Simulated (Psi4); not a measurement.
# AlOF2 (SMILES [O][Al]([F])[F]): UB3LYP/def2-TZVPD (density fitting, sweep point 3)

What is the vertical doublet–quartet gap of AlOF2 at UB3LYP/def2-TZVPD (density fitting, sweep point 3)? 

The calculation is run with Psi4 1.11.

4 further runs of the same task are left out: 4 set aside as unsound or not needed.

### 1 Starting point

AlOF2: 4 atoms, total charge 0, spin state doublet. As SMILES, `[O][Al]([F])[F]`. The shape is that of a PBE0-D4/def2-TZVP optimisation.

Bond lengths: O1–Al2 1.725 Å, Al2–F3 1.631 Å, Al2–F4 1.631 Å. Angles: O1–Al2–F3 119.0°, O1–Al2–F4 119.0°, F3–Al2–F4 122.1°.

### 2 The energy at UB3LYP/def2-TZVPD (density fitting, sweep point 3)

job.inp reads:

```
memory 1600 mb

molecule {
  0 2
  O      1.29049397    -1.72135153     2.38105492
  Al    -0.00113384     0.00812582    -0.06122713
  F     -2.79150343    -0.75891401    -1.11966273
  F      1.60702310     2.35818923    -1.23833753
  units au
  symmetry c1
}

set {
  basis                def2-TZVPD
  reference            uks
  puream               true
  scf_type             df
  dft_radial_points    99
  dft_spherical_points 590
  d_convergence        0.0001
  e_convergence        0.0001
  maxiter              150
}

energy("b3lyp")
print_variables()
```

Launch:

```bash
$ psi4 -n 1 job.inp job.out
```

job.out:

```text
[...]
  Running in c1 symmetry.
[...]
  Nuclear repulsion =  149.228779362490968
[...]
  Multiplicity = 2
[...]
  Nalpha       = 20
  Nbeta        = 19
[...]
    Number of basis functions: 163
[...]
   @DF-UKS iter   1:  -517.39755570050102   -7.74198e-01   5.11432e-03 DIIS/ADIIS
[...]
   @DF-UKS iter   7:  -517.61466183820471   -1.60779e-06   2.62533e-06 DIIS
[...]
   @S^2 Observed:                7.530971971E-01
[...]
    Orbital Energies [Eh]
    ---------------------
    Alpha Occupied:
       1A    -56.082698     2A    -24.682982     3A    -24.682978
       4A    -19.208113     5A     -4.191550     6A     -2.748853
       7A     -2.743159     8A     -2.742079     9A     -1.187482
      10A     -1.179525    11A     -0.997707    12A     -0.513353
      13A     -0.481473    14A     -0.457655    15A     -0.454808
      16A     -0.448646    17A     -0.441822    18A     -0.424596
      19A     -0.414437    20A     -0.377996
    Alpha Virtual:
      21A     -0.072204    22A     -0.015285    23A      0.034058
      24A      0.036353    25A      0.047820    26A      0.076848
[...]
  @DF-UKS Final Energy:  -517.61466183820471
   => Energetics <=
    Nuclear Repulsion Energy =            149.2287793624909682
    One-Electron Energy =               -1017.4315480793262623
    Two-Electron Energy =                 389.6015899031000345
    DFT Exchange-Correlation Energy =     -39.0134830244694086
    Empirical Dispersion Energy =           0.0000000000000000
    VV10 Nonlocal Energy =                  0.0000000000000000
    Total Energy =                       -517.6146618382047109
[...]
 Multipole Moments:
 ------------------------------------------------------------------------------------
     Multipole            Electronic (a.u.)      Nuclear  (a.u.)        Total (a.u.)
 ------------------------------------------------------------------------------------
 L = 1.  Multiply by 2.5417464519 to convert [e a0] to [Debye]
 Dipole X            :         -0.5883134            0.5603871           -0.0279263
 Dipole Y            :          0.7877396           -0.7503608            0.0373788
 Dipole Z            :         -1.1123732            1.0596341           -0.0527391
 Magnitude           :                                                    0.0704164
[...]
```

It took 15 s on 1 thread of Intel Xeon Platinum 8488C (Sapphire Rapids), shared host; peak memory 1.1 GiB.

### 3 The quartet, same level

job.dat reads:

```
memory 1.6 GB

molecule {
  0 4
  O      1.29049397    -1.72135153     2.38105492
  Al    -0.00113384     0.00812582    -0.06122713
  F     -2.79150343    -0.75891401    -1.11966273
  F      1.60702310     2.35818923    -1.23833753
  units au
  symmetry c1
}

set basis def2-TZVPD
set reference uks
set puream true
set scf_type df
set dft_radial_points 99
set dft_spherical_points 590
set d_convergence 0.0001
set e_convergence 0.0001
set maxiter 150

energy("b3lyp")
print_variables()
```

Launch:

```bash
$ psi4 -i job.dat -o job.out -n 1
```

job.out:

```text
[...]
  Running in c1 symmetry.
[...]
  Nuclear repulsion =  149.228779362490968
[...]
  Multiplicity = 4
[...]
  Nalpha       = 21
  Nbeta        = 18
[...]
    Number of basis functions: 163
[...]
   @DF-UKS iter   1:  -517.14594418311526   -5.22586e-01   4.94353e-03 DIIS/ADIIS
[...]
   @DF-UKS iter   7:  -517.36927313720264   -5.02792e-05   4.43634e-05 DIIS
[...]
   @S^2 Observed:                3.756797044E+00
[...]
    Orbital Energies [Eh]
    ---------------------
    Alpha Occupied:
       1A    -56.072777     2A    -24.686389     3A    -24.685529
       4A    -19.415737     5A     -4.182748     6A     -2.736333
       7A     -2.736042     8A     -2.733311     9A     -1.195010
      10A     -1.184055    11A     -1.181959    12A     -0.611006
      13A     -0.601910    14A     -0.591489    15A     -0.503950
      16A     -0.480141    17A     -0.458701    18A     -0.450762
      19A     -0.440120    20A     -0.438844    21A     -0.148428
    Alpha Virtual:
      22A     -0.059321    23A      0.003463    24A      0.015052
      25A      0.036581    26A      0.055175    27A      0.061317
[...]
  @DF-UKS Final Energy:  -517.36927313720264
   => Energetics <=
    Nuclear Repulsion Energy =            149.2287793624909682
    One-Electron Energy =               -1016.0314870862713406
    Two-Electron Energy =                 388.3503067337001653
    DFT Exchange-Correlation Energy =     -38.9168721471224828
    Empirical Dispersion Energy =           0.0000000000000000
    VV10 Nonlocal Energy =                  0.0000000000000000
    Total Energy =                       -517.3692731372026401
[...]
 Multipole Moments:
 ------------------------------------------------------------------------------------
     Multipole            Electronic (a.u.)      Nuclear  (a.u.)        Total (a.u.)
 ------------------------------------------------------------------------------------
 L = 1.  Multiply by 2.5417464519 to convert [e a0] to [Debye]
 Dipole X            :         -0.0853283            0.5603871            0.4750588
 Dipole Y            :          0.1092155           -0.7503608           -0.6411453
 Dipole Z            :         -0.1567234            1.0596341            0.9029107
 Magnitude           :                                                    1.2049879
[...]
```

Wall time 15 s (1 thread of Intel Xeon Platinum 8488C (Sapphire Rapids), shared host); peak memory 1.1 GiB.

### 4 Results

At UB3LYP/def2-TZVPD (density fitting, sweep point 3):

| quantity | value |
| --- | --- |
| doublet: total energy | -517.61466 Eh |
| doublet: dipole moment | 0.18 D |
| doublet: HOMO energy (highest over α and β) | -9.62 eV |
| doublet: LUMO energy (lowest over α and β) | -5.70 eV |
| doublet: ⟨S²⟩ | 0.753 |
| quartet: total energy | -517.36927 Eh |
| quartet: dipole moment | 3.06 D |
| quartet: HOMO energy (highest over α and β) | -4.04 eV |
| quartet: ⟨S²⟩ | 3.757 |
| vertical energy of the quartet above the doublet | 6.677 eV |

**Reading.** At this shape the quartet lies 6.68 eV (154 kcal/mol) above the doublet.
